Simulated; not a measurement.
# C2H2BCl: atomisation energy in Python

How much energy holds C2H2BCl together? Aim: an atomisation energy, for C2H2BCl, run from a script.

Computed with an electronic-structure code, driven from Python. Level of theory: PBE0/cc-pVTZ.

## Step 1: The structure

Bond lengths: C1–C2 1.166 Å, C2–B3 1.522 Å, B3–Cl4 1.768 Å, C1–H5 1.107 Å, B3–H6 1.211 Å. Angles: C1–C2–B3 178.2°, C2–C1–H5 174.9°, C2–B3–Cl4 122.3°, C2–B3–H6 118.0°, Cl4–B3–H6 119.7°.

c2h2bcl.xyz, read by the script:

```xyz
6

C     0.12420    1.25190   -0.99790
C     0.06660    0.36720   -0.24010
B     0.03040   -0.80770    0.72720
Cl   -1.03590   -2.19720    0.48620
H     0.08240    2.10340   -1.70400
H     0.77440   -0.78140    1.68240
```

## Step 2: Script

The input, c2h2bcl.py:

```python
# -*- coding: utf-8 -*-
"""Atomisation energy of C2H2BCl at the given geometry."""

from collections import Counter

import dft as az


def energy_of(molecule, charge=0, unpaired=0):
    calc = (
        molecule.calculation()
        .basis(gaussian="cc-pVTZ")
        .functional("pbe0")
        .accuracy("high")
    )
    if charge:
        calc = calc.charge(charge)
    if unpaired:
        calc = calc.spin("collinear", total=unpaired)
    return calc.run(threads=1).report["free_energy_ev"]


def main():
    c2h2bcl = az.Crystal.molecule_from_extxyz("c2h2bcl.xyz")

    # Hund ground states
    unpaired = {"C": 2, "B": 1, "Cl": 1, "H": 1}
    counts = Counter(site.symbol for site in c2h2bcl.cartesian_sites)
    atom_energy = {s: energy_of(az.Crystal.molecule().atom(s, (0, 0, 0)), 0, unpaired[s]) for s in counts}
    whole = energy_of(c2h2bcl, 0, 0)
    for s, e in atom_energy.items():
        print(f"{s:2s} x{counts[s]}  {e:14.5f} eV")
    print(f"C2H2BCl: {whole:.5f} eV")
    split = sum(counts[s] * e for s, e in atom_energy.items()) - whole
    print(f"atomisation energy (no zero-point term): {23.060548 * split:.1f} kcal/mol, {split / sum(counts.values()):.3f} eV an atom")


if __name__ == "__main__":
    main()
```

## Step 3: The input behind the calls

The engine receives this input (first run):

```yaml
crystal:
  periodic: [false, false, false]
  atoms:
    - { symbol: C, position_ang: [0.0, 0.0, 0.0] }
accuracy: high
basis:
  gaussian:
    orbitals: cc-pVTZ
hamiltonian:
  xc: pbe0
magnetization:
  spin_polarized: true
  initial_magnetization: 2.0
```

## Step 4: Launch

On the command line:

```bash
$ python c2h2bcl.py
```

Log:

```text
C  x2     -1028.71114 eV
B  x1      -669.89164 eV
Cl x1    -12517.37885 eV
H  x2       -13.63395 eV
C2H2BCl: -15298.10778 eV
atomisation energy (no zero-point term): 603.0 kcal/mol, 4.358 eV an atom
```

Run time: 15 s. Hardware: 1 thread of Arm Neoverse V2, shared host; peak memory 0.58 GiB.

## Step 5: What changed from run to run

The engine's inputs for some of the other runs:

Run 2, against run 1:

```diff
@@ -4 +4 @@
-    - { symbol: C, position_ang: [0.0, 0.0, 0.0] }
+    - { symbol: B, position_ang: [0.0, 0.0, 0.0] }
@@ -13 +13 @@
-  initial_magnetization: 2.0
+  initial_magnetization: 1.0
```

Run 4, against run 1:

```diff
@@ -4 +4 @@
-    - { symbol: C, position_ang: [0.0, 0.0, 0.0] }
+    - { symbol: H, position_ang: [0.0, 0.0, 0.0] }
@@ -13 +13 @@
-  initial_magnetization: 2.0
+  initial_magnetization: 1.0
```

Run 5, against run 1:

```diff
@@ -4 +4,6 @@
-    - { symbol: C, position_ang: [0.0, 0.0, 0.0] }
+    - { symbol: C, position_ang: [0.1242, 1.2519, -0.9979] }
+    - { symbol: C, position_ang: [0.0666, 0.3672, -0.2401] }
+    - { symbol: B, position_ang: [0.0304, -0.8077, 0.7272] }
+    - { symbol: Cl, position_ang: [-1.0359, -2.1972, 0.4862] }
+    - { symbol: H, position_ang: [0.0824, 2.1034, -1.704] }
+    - { symbol: H, position_ang: [0.7744, -0.7814, 1.6824] }
@@ -11,3 +15,0 @@
-magnetization:
-  spin_polarized: true
-  initial_magnetization: 2.0
```

## Step 6: The runs side by side

From the records of these 5 runs:

```csv
run,system,unpaired or total moment,energy (eV),<S²>,SCF cycles,CPU time (s)
1,C,2,-1028.7111,2.00,15,0.33
2,B,1,-669.8916,0.75,16,0.35
3,Cl,1,-12517.3788,0.75,18,0.91
4,H,1,-13.6340,0.75,11,0.1
5,C2H2BCl,not set,-15298.1078,0.00,23,13
```

Totals carry meaning only in balanced differences at one level of theory.

## Step 7: Outcome

```
                         quantity           value
atomisation energy, no zero point  603.0 kcal/mol
                    runs compared               5
```

What this shows: Zero-point motion and spin-orbit terms of the atoms are left out, and both would lower it. 603.0 kcal/mol from the electronic energies, without the zero-point term. What to keep in mind:
- The geometry is a force-field or estimated start, not a minimum of this method, and the basis set is short of its limit. All parts are taken at fixed geometry, without zero-point energy.
- For Al to Cl the sets with a tight d function, cc-pV(X+d)Z, are usual.
